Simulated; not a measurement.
# Pd3PtSe8: a trial structure relaxed, part 2 of 3

Aim: relax a trial structure of Pd3PtSe8 and see where it ends, then test the end with a random kick.

DFT PBE, scalar-relativistic, plane waves, PAW. Earlier steps stand in the parts before.

**4. Variant: mp_grid.shift [0.5, 0.5, 0.5], chi_scale 0.1**

File input.yaml:

```yaml
crystal:
  lattice:
    - [5.765384, 0.0, 0.0]
    - [-0.0016998, 5.9240538, 0.0]
    - [-0.0563853, -0.0565638, 8.9590874]
  atoms:
    - { symbol: Pd, position: [0.0, 0.0, 0.0] }
    - { symbol: Pd, position: [0.5, 0.0, 0.5] }
    - { symbol: Pd, position: [0.5, 0.5, 0.0] }
    - { symbol: Pt, position: [0.0, 0.5, 0.5] }
    - { symbol: Se, position: [0.111543, 0.879141, 0.583122] }
    - { symbol: Se, position: [0.389667, 0.120545, 0.082578] }
    - { symbol: Se, position: [0.612773, 0.619172, 0.417579] }
    - { symbol: Se, position: [0.888147, 0.379536, 0.917462] }
    - { symbol: Se, position: [0.888457, 0.120859, 0.416878] }
    - { symbol: Se, position: [0.610333, 0.879455, 0.917422] }
    - { symbol: Se, position: [0.387227, 0.380828, 0.582421] }
    - { symbol: Se, position: [0.111853, 0.620464, 0.082538] }
basis:
  ecutwfc: 420
kpoints:
  mp_grid: { grid: [6, 6, 4], shift: [0.5, 0.5, 0.5] }
hamiltonian:
  xc: pbe
scf:
  occupations: { method: gaussian, width: 0.02 }
  initial_density: { chi_scale: 0.1 }
output:
  forces: true
  eigenvalues: true
  stress: true
```

The run is started by

```console
$ dft run input.yaml --threads 4 --pin off --max-ram 8192MiB --backend cpu --events-out ev --progress --plain --runs-dir out
```

The program printed, cut to the lines that bear on the results:

```text
Warning: RAYON_NUM_THREADS=4 ignored (pool sized by the plan → 4); use --threads N
[...]
Pseudopotentials: kind: paw
Pseudopotential: Pd, paw, valence charge 18, recommended cutoff 420 eV (normal), Pd.paw
Pseudopotential: Pt, paw, valence charge 18, recommended cutoff 420 eV (normal), Pt.paw
Pseudopotential: Se, paw, valence charge 16, recommended cutoff 420 eV (normal), Se.paw
Functional definition: PBE
[...]
Crystal: 12 atoms, lattice volume = 305.993 Å³
[...]
  atom   5  Se    -0.00002040     0.00194246    -0.00125218
  atom   6  Se    -0.00011835    -0.00052507    -0.00067460
  atom   7  Se     0.00118752     0.00357838    -0.00134363
  atom   8  Se    -0.00224466    -0.00315532    -0.00102915
[...]
--- Stress (GPa, compression-positive) ---
       -0.002491      -0.009823       0.000267
       -0.009823       0.007333      -0.002852
        0.000267      -0.002852      -0.003810
  P = ⅓ Tr σ = 0.0003 GPa (0.003 kbar)
--- Band table (eV; the first three rows and the last of 72) ---
[...]
```

Wall time 25 s (4 threads of Intel Xeon 6975P-C (Granite Rapids), shared host); peak memory 2.1 GiB.

| run | ending | energy change | pressure (GPa) | gap (eV) | force (eV/Å) | cycles | time |
| --- | --- | --- | --- | --- | --- | --- | --- |
| step 3 | converged | 0 | 0.0 | 0.78 | 0.00 | - | 45 s |
| variant | converged | 0.0 meV/atom | 0.0 | 0.82 | 0.00 | 13 | 25 s |

Changing the k-point mesh and start moves the energy by 0.0 meV/atom, and the gap on the mesh goes from 0.78 to 0.82 eV. The energy is not variational in the mesh, so the sign tells nothing. A gap read on a mesh depends on which points the mesh holds, and a coarse mesh shifts the density too.

**5. Kick test: the unmoved cell on a coarse mesh**

File input.yaml:

```yaml
crystal:
  lattice:
    - [5.765384, 0.0, 0.0]
    - [-0.0016998, 5.9240538, 0.0]
    - [-0.0563853, -0.0565638, 8.9590874]
  atoms:
    - { symbol: Pd, position: [0.0, 0.0, 0.0] }
    - { symbol: Pd, position: [0.5, 0.0, 0.5] }
    - { symbol: Pd, position: [0.5, 0.5, 0.0] }
    - { symbol: Pt, position: [0.0, 0.5, 0.5] }
    - { symbol: Se, position: [0.111543, 0.879141, 0.583122] }
    - { symbol: Se, position: [0.389667, 0.120545, 0.082578] }
    - { symbol: Se, position: [0.612773, 0.619172, 0.417579] }
    - { symbol: Se, position: [0.888147, 0.379536, 0.917462] }
    - { symbol: Se, position: [0.888457, 0.120859, 0.416878] }
    - { symbol: Se, position: [0.610333, 0.879455, 0.917422] }
    - { symbol: Se, position: [0.387227, 0.380828, 0.582421] }
    - { symbol: Se, position: [0.111853, 0.620464, 0.082538] }
basis:
  ecutwfc: 420
kpoints:
  mp_grid: { grid: [2, 2, 2] }
hamiltonian:
  xc: pbe
scf:
  occupations: { method: gaussian, width: 0.1 }
  lower_state_search: "off"
output:
  forces: true
  stress: true
  eigenvalues: true
```

The run is started by

```console
$ dft run input.yaml --threads 4 --pin off --max-ram 8192MiB --backend cpu --events-out ev --progress --plain --runs-dir out
```

The program printed, cut to the lines that bear on the results:

```text
[...]
SCF converged after 9 iterations
Free energy (F): -77197.551184 eV
[...]
E sigma→0 (E₀):  -77197.551184 eV
Fermi energy:    8.898416 eV
[...]
--- Forces (eV/Å), atoms counted from 1 ---
  atom   1  Pd     0.00000000     0.00000000     0.00000000
  atom   2  Pd     0.00000000     0.00000000     0.00000000
  atom   3  Pd     0.00000000     0.00000000     0.00000000
  atom   4  Pt     0.00000000     0.00000000     0.00000000
  atom   5  Se     0.04833242    -0.02552877     0.22751625
  atom   6  Se    -0.03168643     0.08701149     0.24346898
  atom   7  Se    -0.05008883     0.09040442    -0.23259250
  atom   8  Se    -0.04004496    -0.09480871    -0.25669987
[...]
--- Stress (GPa, compression-positive) ---
       -0.461107      -0.046623       0.090808
       -0.046623      -0.102815       0.042701
        0.090807       0.042701       0.933058
  P = ⅓ Tr σ = 0.1230 GPa (1.230 kbar)
--- Band table (eV; the first three rows and the last of 8) ---
[...]
```

Wall time 2.3 s (4 threads of Intel Xeon 6975P-C (Granite Rapids), shared host); peak memory 1.1 GiB.

The cell holds 12 atoms.

**6. Kicked and relaxed without symmetry**

Atoms are moved at random (σ = 0.15 Å a coordinate) and the cell is strained at random (σ = 1.5 % a component).

File input.yaml:

```yaml
crystal:
  lattice:
    - [5.7746240018, -0.0740754516, 0.1366318674]
    - [-0.0778166149, 5.9805729622, -0.0429648923]
    - [0.1565694365, -0.1212946966, 9.1334934042]
  atoms:
    - { symbol: Pd, position: [-0.053362032, -0.0651262686, -0.0014692949] }
    - { symbol: Pd, position: [0.4797826793, 0.0225603745, 0.4960825153] }
    - { symbol: Pd, position: [0.5258313625, 0.4459540675, -0.0074626884] }
    - { symbol: Pt, position: [0.0530197447, 0.5384847087, 0.4810131443] }
    - { symbol: Se, position: [0.1440427119, 0.8752380476, 0.5952140407] }
    - { symbol: Se, position: [0.3628499633, 0.1144632303, 0.0938643995] }
    - { symbol: Se, position: [0.6277733324, 0.6481206502, 0.423466742] }
    - { symbol: Se, position: [0.8504822007, 0.3557897518, 0.9265969428] }
    - { symbol: Se, position: [0.8841619057, 0.1509076093, 0.4033432188] }
    - { symbol: Se, position: [0.6382194728, 0.9267077535, 0.9234699597] }
    - { symbol: Se, position: [0.3906170258, 0.3673867824, 0.611851293] }
    - { symbol: Se, position: [0.0965816328, 0.6195132927, 0.0540297271] }
basis:
  ecutwfc: 420
kpoints:
  mp_grid: { grid: [2, 2, 2] }
hamiltonian:
  xc: pbe
scf:
  occupations: { method: gaussian, width: 0.1 }
  lower_state_search: "off"
output:
  forces: true
  stress: true
  eigenvalues: true
relax:
  adjacent_minimum: "off"
  f_tol: 0.025
  max_steps: 60
  cell: { stress_tol: 0.25 }
```

The run is started by

```console
$ dft run input.yaml --threads 4 --pin off --max-ram 8192MiB --backend cpu --events-out ev --progress --plain --runs-dir out
```

The program printed:

```text
Warning: RAYON_NUM_THREADS=4 ignored (pool sized by the plan → 4); use --threads N
Engine: dft, x86_64-unknown-linux-gnu
Pseudopotentials: kind: paw
Pseudopotential: Pd, paw, valence charge 18, recommended cutoff 420 eV (normal), Pd.paw
Pseudopotential: Pt, paw, valence charge 18, recommended cutoff 420 eV (normal), Pt.paw
Pseudopotential: Se, paw, valence charge 16, recommended cutoff 420 eV (normal), Se.paw
Functional definition: PBE
  parameter kappa = 0.804
  parameter beta = 0.06672455060314922
  exchange = pbe_x(kappa = kappa, mu = beta*pi^2/3)
  correlation = pbe_c(beta = beta)
Crystal: 12 atoms, lattice volume = 315.221 Å³
Basis set: ecut = 420 eV, 6153 PW (Γ), exchange–correlation on 80×80×128 points (8 copies of the dense FFT grid, shifted against one another)
Bands: 120, of which v1, the nominal top of the filled ones, is band 100 counted from 1 (99 counted from 0)
Symmetry: 1 space group operations
Space group: P1 (ITA 1), of the structure as read, at distance tolerance 6.8e-5 Å
k-points: 8
Non-local potential: Pd, projectors of the file, l = 0: 2, l = 1: 2, l = 2: 2, l = 3: 1
Non-local potential: Pt, projectors of the file, l = 0: 3, l = 1: 2, l = 2: 2, l = 3: 1
Non-local potential: Se, projectors of the file, l = 0: 2, l = 1: 2, l = 2: 3, l = 3: 1
PAW form: soft (Blöchl's): semilocal exchange-correlation on the pseudo side does not see the compensation charge
PAW one-centre angular grid: Pd, 590 points (default); XC on 64 Gauss nodes
PAW one-centre angular grid: Pt, 590 points (default); XC on 64 Gauss nodes
PAW one-centre angular grid: Se, 590 points (default); XC on 64 Gauss nodes
Initial density: superposition of atomic densities (neutral atoms: chi_scale 0, normalization atom), corrected by the library's trained network
Initial wavefunctions: pseudopotential atomic-orbital guess
Functional: x = pbe(κ = 0.804, μ = 0.2195149727645171), c = pbe(β = 0.06672455060314922)
SCF iter   1: F=—  HF=-77190.740515 eV  |F-HF|=—  |Δ(HF+E_count)|=         —  Δρ=5.53e-3  dr2=9.34e-2  ethr=1.77e-3  ⟨swp⟩=5.0  Hψ=3350  notcnv=0  defer=39
preconditioner: auto → LDOS  [metal: Δε(μ)=0.085 eV  Ē_g=9.212 eV  σ=0.100 eV  W_gap=0.43  n_scr=92 (ndim 8)  ℏωp=19.6 eV  f_vac=0.181  D(μ)=6.11/eV (n_scr^D=36)  β→1.0]
SCF iter   2: F=—  HF=-77190.742922 eV  |F-HF|=—  |Δ(HF+E_count)|=   2.41e-3  Δρ=3.32e-3  dr2=9.87e-2  ethr=4.67e-5  ⟨swp⟩=2.0  Hψ=1920  notcnv=0  defer=96
SCF iter   3: F=—  HF=-77190.732455 eV  |F-HF|=—  |Δ(HF+E_count)|=   1.05e-2  Δρ=1.89e-3  dr2=4.61e-2  ethr=4.67e-5  ⟨swp⟩=2.0  Hψ=1262  notcnv=0  defer=96
SCF iter   4: F=—  HF=-77190.726209 eV  |F-HF|=—  |Δ(HF+E_count)|=   6.25e-3  Δρ=5.46e-4  dr2=2.65e-3  ethr=2.30e-5  ⟨swp⟩=2.0  Hψ=1049  notcnv=0  defer=96
SCF iter   5: F=—  HF=-77190.725808 eV  |F-HF|=—  |Δ(HF+E_count)|=   4.01e-4  Δρ=2.04e-4  dr2=3.66e-4  ethr=1.33e-6  ⟨swp⟩=2.0  Hψ=1147  notcnv=0  defer=96
SCF iter   6: F=—  HF=-77190.725773 eV  |F-HF|=—  |Δ(HF+E_count)|=   3.46e-5  Δρ=9.63e-5  dr2=5.93e-5  ethr=1.83e-7  ⟨swp⟩=2.0  Hψ=1122  notcnv=0  defer=96
SCF iter   7: F=—  HF=-77190.725693 eV  |F-HF|=—  |Δ(HF+E_count)|=   8.01e-5  Δρ=4.27e-5  dr2=1.08e-5  ethr=2.96e-8  ⟨swp⟩=2.0  Hψ=1133  notcnv=0  defer=96
SCF iter   8: F=—  HF=-77190.725693 eV  |F-HF|=—  |Δ(HF+E_count)|=   4.62e-7  Δρ=2.32e-5  dr2=4.10e-6  ethr=5.39e-9  ⟨swp⟩=2.0  Hψ=1135  notcnv=0  defer=96
SCF iter   9: F=—  HF=-77190.725692 eV  |F-HF|=—  |Δ(HF+E_count)|=   4.36e-7  Δρ=1.21e-5  dr2=1.07e-6  ethr=2.05e-9  ⟨swp⟩=2.0  Hψ=1134  notcnv=0  defer=96
SCF iter  10: F=—  HF=-77190.725692 eV  |F-HF|=—  |Δ(HF+E_count)|=   1.77e-7  Δρ=5.81e-6  dr2=1.98e-7  ethr=5.35e-10  ⟨swp⟩=2.0  Hψ=1142  notcnv=0  defer=96
SCF iter  11: F=-77190.725692 eV  HF=-77190.725692 eV  |F-HF|=3.19e-8  |Δ(HF+E_count)|=   6.46e-9  Δρ=2.93e-6  dr2=4.74e-8  ethr=5.00e-11  ⟨swp⟩=10.2  Hψ=4221  notcnv=0
SCF 1 converged in 11 iterations: F = -77190.725692 eV  dr2 = 4.74e-8
relax step   1: F+E_penalty+E_count = -77190.72569221 eV  Δ(F+E_penalty+E_count) = +0.000e0 eV  max|allowed force component| = 1.166e1 eV/Å  Δτ_max = 0.0000 Å  P = +7.356 GPa  Ω = 315.221 Å³  (11 SCF iters, dr2 threshold 1.00e-7 eV, accepted)
[... from here on, the SCF cycles and remarks between the steps are left out ...]
relax step   2: F+E_penalty+E_count = -77195.63988410 eV  Δ(F+E_penalty+E_count) = -4.914e0 eV  max|allowed force component| = 2.740e0 eV/Å  Δτ_max = 0.1945 Å  P = -0.830 GPa  Ω = 317.876 Å³  energy of the carried Pulay correction = -5.371e-4 eV  (10 SCF iters, dr2 threshold 1.20e-6 eV, accepted)
relax step   3: F+E_penalty+E_count = -77197.28082888 eV  Δ(F+E_penalty+E_count) = -1.641e0 eV  max|allowed force component| = 7.243e-1 eV/Å  Δτ_max = 0.1947 Å  P = -0.644 GPa  Ω = 312.181 Å³  energy of the carried Pulay correction = +6.207e-4 eV  (10 SCF iters, dr2 threshold 1.20e-6 eV, accepted)
relax step   4: F+E_penalty+E_count = -77197.54607971 eV  Δ(F+E_penalty+E_count) = -2.653e-1 eV  max|allowed force component| = 3.203e-1 eV/Å  Δτ_max = 0.2000 Å  P = -0.142 GPa  Ω = 310.710 Å³  energy of the carried Pulay correction = +9.232e-4 eV  (10 SCF iters, dr2 threshold 1.20e-6 eV, accepted)
relax step   5: F+E_penalty+E_count = -77197.62194815 eV  Δ(F+E_penalty+E_count) = -7.587e-2 eV  max|allowed force component| = 2.349e-1 eV/Å  Δτ_max = 0.1961 Å  P = +0.140 GPa  Ω = 311.452 Å³  energy of the carried Pulay correction = +7.704e-4 eV  (9 SCF iters, dr2 threshold 1.20e-6 eV, accepted)
relax step   6: F+E_penalty+E_count = -77197.64601087 eV  Δ(F+E_penalty+E_count) = -2.406e-2 eV  max|allowed force component| = 1.357e-1 eV/Å  Δτ_max = 0.0428 Å  P = +0.049 GPa  Ω = 310.950 Å³  energy of the carried Pulay correction = +8.737e-4 eV  (8 SCF iters, dr2 threshold 1.20e-6 eV, accepted)
relax step   7: F+E_penalty+E_count = -77197.65494585 eV  Δ(F+E_penalty+E_count) = -8.935e-3 eV  max|allowed force component| = 7.933e-2 eV/Å  Δτ_max = 0.0344 Å  P = +0.146 GPa  Ω = 311.253 Å³  energy of the carried Pulay correction = +8.115e-4 eV  (8 SCF iters, dr2 threshold 1.15e-6 eV, accepted)
relax step   8: F+E_penalty+E_count = -77197.66150959 eV  Δ(F+E_penalty+E_count) = -6.564e-3 eV  max|allowed force component| = 1.514e-2 eV/Å  Δτ_max = 0.0303 Å  P = -0.021 GPa  Ω = 317.516 Å³  energy of the carried Pulay correction = -4.646e-4 eV  (8 SCF iters, dr2 threshold 3.93e-7 eV, accepted)
relax step   9: F+E_penalty+E_count = -77197.66196467 eV  Δ(F+E_penalty+E_count) = -4.551e-4 eV  max|allowed force component| = 1.700e-2 eV/Å  Δτ_max = 0.0270 Å  P = +0.014 GPa  Ω = 320.710 Å³  energy of the carried Pulay correction = -1.105e-3 eV  (11 SCF iters, accepted)
relax step  10: F+E_penalty+E_count = -77197.66353889 eV  Δ(F+E_penalty+E_count) = -1.574e-3 eV  max|allowed force component| = 1.672e-2 eV/Å  Δτ_max = 0.0000 Å  P = +0.029 GPa  Ω = 320.710 Å³  stress off target by 7.08e-2 GPa  SCF on the basis re-selected at this cell (its energy is not comparable with the rows above)  (8 SCF iters)
basis re-selected at this cell: Δ(F+E_penalty+E_count) = -1.574e-3 eV, ΔP = +0.015 GPa vs the last step (what re-selecting the basis moved, of the pressure what is left beyond the Pulay correction that the steps carried, after the strain that the cell walked since its last selection, with what the two solves' SCF thresholds leave and, on support functions, any second-order correction that the steps lacked; it is no measure of the basis error at this ecutwfc). The dense FFT grid was sized anew with the basis: this SCF ran on 40×40×72 points, the steps before it on 40×40×64, so part of this shift can come from that change (see relax.cell in the input reference). This SCF's stress stands 7.08e-2 GPa from its target on what of the cell is left free (relax.cell.stress_tol is 2.50e-1 GPa) and its largest allowed force component is 1.67e-2 eV/Å (relax.f_tol is 2.50e-2 eV/Å): within both
SCF converged after 8 iterations
Free energy (F): -77197.663539 eV
Harris-Foulkes:  -77197.663539 eV  (|F-HF|=1.22e-9)
Internal energy: -77197.663539 eV  (E = F + TS)
E sigma→0 (E₀):  -77197.663539 eV
Fermi energy:    8.139292 eV
--- Per-component energies (eV) ---
  E_band       = -4618.456927
  E_kinetic    = 3119.681577
  E_local      = -34635.769023  (includes V_loc(G=0)·N_el)
  E_nonlocal   = -3903.981547
  E_hartree    = 16029.319649
  E_xc         = -1596.309152
  E_vxc        = -1715.940292  (∫ρ·V_xc dr)
  E_paw        = -36003.651128  (= ΣΔE_a)
  E_vpaw       = 458.916204  (= ΣTr[D̂ρ^β])
  E_aug_tail   = -0.003861  (compensation charges beyond the density's cutoff)
  E_ewald      = -20206.950054
  E_smearing   = -0.000000  (= −TS)
  E_closure    = -0.000000  (closes the sum)
  Σ components = -77197.663539   (vs F -77197.663539, Δ=0.00e0)
--- Forces (eV/Å), atoms counted from 1 ---
  atom   1  Pd    -0.00788489    -0.00432093    -0.00109167
  atom   2  Pd     0.00201173    -0.00023408    -0.00301228
  atom   3  Pd     0.00780164     0.00063946    -0.00142932
  atom   4  Pt     0.00241306    -0.00873390     0.00067774
  atom   5  Se     0.01036282     0.00338530     0.01672225
  atom   6  Se    -0.00940752     0.00157402     0.00797719
  atom   7  Se     0.00500535     0.00630731    -0.01084584
  atom   8  Se    -0.00544819     0.00370336    -0.00046404
  atom   9  Se    -0.01177363     0.00690949    -0.01293122
  atom  10  Se     0.01187409    -0.00376300    -0.00487283
  atom  11  Se    -0.00912594    -0.00168600     0.00689357
  atom  12  Se     0.00417210    -0.00378118     0.00237652
  max |Σ_I F_I| component: 6.22e-7 eV/Å
--- Stress (GPa, compression-positive) ---
        0.030940      -0.000705      -0.004807
       -0.000705      -0.014913       0.000512
       -0.004807       0.000512       0.070206
  P = ⅓ Tr σ = 0.0287 GPa (0.287 kbar)
--- Band table (eV; the first three rows and the last of 8) ---
  k-point 0: bands = ["-89.9944", "-76.3850", "-76.3631", "-76.3629", "-44.5310", "-44.4709", "-43.7341", "-42.3869", "-42.3631", "-42.3627", "-42.3418", "-42.3194", "-42.3181", "-41.6568", "-41.6355", "-41.6344", "-40.5004", "-40.4780", "-40.4488", "-40.4409", "-40.4312", "-40.4285", "-40.4164", "-40.4096", "-40.3946", "-40.3830", "-40.3805", "-40.3800", "-40.3692", "-40.3547", "-40.3274", "-40.3243", "-40.3197", "-40.3166", "-40.3085", "-40.3052", "-40.2792", "-40.2765", "-40.2765", "-40.2701", "-40.2682", "-40.2643", "-40.2641", "-40.2612", "-40.2539", "-40.2476", "-40.2453", "-40.2416", "-40.1538", "-40.1513", "-40.1471", "-40.1469", "-40.1446", "-40.1442", "-40.1430", "-40.1402", "-7.2432", "-7.0306", "-6.3030", "-6.1562", "-4.2987", "-4.0839", "-3.9280", "-3.7664", "1.7326", "2.0525", "2.7105", "2.8319", "3.0389", "3.0690", "3.2231", "3.3826", "3.5023", "3.6389", "3.7341", "3.8008", "4.3061", "4.5273", "4.5922", "4.9138", "5.1435", "5.2108", "5.2227", "5.2496", "5.3447", "5.4139", "5.5169", "5.6698", "5.6779", "5.7366", "5.7678", "5.7940", "6.2961", "6.4597", "6.5841", "6.7024", "6.7719", "6.9875", "7.0777", "7.4704", "9.2248", "9.3947", "9.4563", "9.4925", "9.6313", "9.7249", "10.1843", "10.7197", "11.7765", "12.0973", "12.4462", "12.5331", "12.8116", "13.1374", "13.2103", "14.6686", "14.9219", "15.7199", "15.8233", "15.9004"]
[... 3 lines left out ...]
--- Relaxed structure (9 steps of the walk, 9 accepted, 1 SCFs on fresh bases) ---
  F+E_penalty+E_count = -77197.66353889 eV   max|allowed force component| = 1.672e-2 eV/Å   (the final SCF, on the basis selected at the relaxed cell)
  cell:  # Å, volume = 320.7096 Å³
    - [5.558183919039904, -0.0026274329669529156, 0.08541000314259092]
    - [-0.0049364046193388, 5.867590143576901, 0.08232359537216852]
    - [0.0541262925859398, 0.07795616874095672, 9.835683240591008]
  atoms:
    - { symbol: Pd, position: [-0.004593495948804281, -0.01615222297757824, -0.0005380885619022522] }
    - { symbol: Pd, position: [0.5047692789237864, 0.016146135968468034, 0.5005356918193651] }
    - { symbol: Pd, position: [0.495037436549608, 0.4837608223918429, -0.0004930493173846088] }
    - { symbol: Pt, position: [0.00481086066438283, 0.5162857971130844, 0.5005071044859711] }
    - { symbol: Se, position: [0.10137704656787076, 0.8943078309741909, 0.5845763675210235] }
    - { symbol: Se, position: [0.39207267772002125, 0.0978310560009564, 0.08375510083450449] }
    - { symbol: Se, position: [0.6095860205813719, 0.636480289966784, 0.4166531849374877] }
    - { symbol: Se, position: [0.8980673293505704, 0.3697518403273759, 0.9153118314556699] }
    - { symbol: Se, position: [0.9081229347134177, 0.1380720962634486, 0.41626063149581466] }
    - { symbol: Se, position: [0.5984265564944297, 0.8698097253567878, 0.915345233316965] }
    - { symbol: Se, position: [0.40003190246415926, 0.3957936556103746, 0.5844037163287953] }
    - { symbol: Se, position: [0.0922914518191846, 0.5979129729042637, 0.08368227558368876] }
```

It took 30 s on 4 threads of Intel Xeon 6975P-C (Granite Rapids), shared host; peak memory 1.2 GiB.

Relaxation path:

| step | energy from step 1 (eV/cell) | largest force component (eV/Å) | pressure (GPa) | volume (Å³) |
| --- | --- | --- | --- | --- |
| 1 | 0.0000 | 11.6626 | 7.36 | 315.22 |
| 2 | -4.9142 | 2.7397 | -0.83 | 317.88 |
| 3 | -6.5551 | 0.7243 | -0.64 | 312.18 |
| 4 | -6.8204 | 0.3203 | -0.14 | 310.71 |
| 5 | -6.8963 | 0.2349 | 0.14 | 311.45 |
| 6 | -6.9203 | 0.1357 | 0.05 | 310.95 |
| 7 | -6.9293 | 0.0793 | 0.15 | 311.25 |
| 8 | -6.9358 | 0.0151 | -0.02 | 317.52 |
| 9 | -6.9363 | 0.0170 | 0.01 | 320.71 |
| 10 | -6.9378 | 0.0167 | 0.03 | 320.71 |

Step 1 is the start. Step 10 repeats the geometry before it on a plane-wave basis chosen anew for that cell, so its energy need not be comparable with the rows above.

|  | before | after | change |
| --- | --- | --- | --- |
| a (Å) | 5.777 | 5.559 | -3.8 % |
| b (Å) | 5.981 | 5.868 | -1.9 % |
| c (Å) | 9.136 | 9.836 | +7.7 % |
| α (°) | 91.18 | 88.74 | -2.7 % |
| β (°) | 87.65 | 88.80 | +1.3 % |
| γ (°) | 91.49 | 90.06 | -1.6 % |
| volume (Å³/atom) | 26.27 | 26.73 | +1.7 % |
| shortest distance (Å) | 1.934 | 2.423 | +25.3 % |
| space group (0.01 Å) | P1 | P1 | same |

Change from the reference: -9.4 meV/atom, +4.8 % in volume. At a tolerance of 0.1 Å, which suits this loose relaxation, its space group is P1. The end is relaxed again on a finer mesh, to see whether the gain is real.

(Continued in part 3 of 3.)
